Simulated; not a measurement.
# MnNi2Sn: the cost of one run

Method: reference: DFT r2SCAN, plane waves, PAW, scalar-relativistic, collinear spin.

### 1 The system as given

Symmetry: P1, No. 1, triclinic system. Conventional cell: a = 4.093 Å, b = 4.276 Å, c = 19.681 Å, α = 90.00°, β = 90.00°, γ = 117.70°. Ni (site symmetry 1) has 3 Sn at 2.49 to 2.76 Å and 1 Mn at 2.68 Å as nearest neighbours. Around Ni (site symmetry 1) lie 3 Mn at 2.38 to 2.79 Å and 3 Sn at 2.47 to 2.63 Å. Around Mn (site symmetry 1) lie 4 Ni at 2.38 to 2.79 Å and 1 Sn at 2.79 Å. Sn (site symmetry 1) is surrounded by 6 Ni at 2.47 to 2.76 Å and 1 Mn at 2.79 Å.

Coordinates:

```cif
data_structure
_symmetry_space_group_name_H-M 'P 1'
_symmetry_Int_Tables_number 1
_cell_length_a 4.0927
_cell_length_b 4.3316
_cell_length_c 19.6810
_cell_angle_alpha 90.000
_cell_angle_beta 90.000
_cell_angle_gamma 60.922
_cell_volume 304.93
loop_
_atom_site_label
_atom_site_type_symbol
_atom_site_fract_x
_atom_site_fract_y
_atom_site_fract_z
_atom_site_occupancy
Ni1 Ni 0.29907 0.27624 0.43189 1
Ni2 Ni 0.00636 0.93538 0.52168 1
Mn1 Mn 0.27002 0.27391 0.56811 1
Sn1 Sn 0.65862 0.59456 0.48090 1
```

### 2 Reference

Contents of input.yaml:

```yaml
crystal:
  lattice:
    - [4.09272, 0.0, 0.0]
    - [2.105199, -3.78565, 0.0]
    - [0.0, 0.0, 19.68098154]
  atoms:
    - { symbol: Ni, position: [0.299066, 0.276243, 0.43188903], spin: 0.3 }
    - { symbol: Ni, position: [0.006362, 0.935379, 0.52168133], spin: 0.3 }
    - { symbol: Mn, position: [0.270016, 0.273913, 0.56811097], spin: 4.0 }
    - { symbol: Sn, position: [0.658616, 0.594556, 0.48090172] }
kpoints:
  mp_grid: { grid: [5, 5, 1], shift: [0.5, 0.0, 0.0] }
magnetization:
  spin_polarized: true
scf:
  occupations: { method: fermi_dirac }
hamiltonian:
  pseudopotentials: { kind: paw }
  xc: r2scan
efield:
  axis: 3
  dipole_correction: true
basis:
  ecutwfc: 500
output:
  forces: true
  stress: true
  eigenvalues: true
```

Started as:

```console
> dft run input.yaml --threads 1 --pin off --max-ram 2560MiB --backend cpu --events-out ev --progress --plain --runs-dir out
```

**Question.** How long does this run take on 1 thread of Arm Neoverse V2, shared host, and how much memory does it need?

About 2.6 min, with a peak of 1.2 GiB.
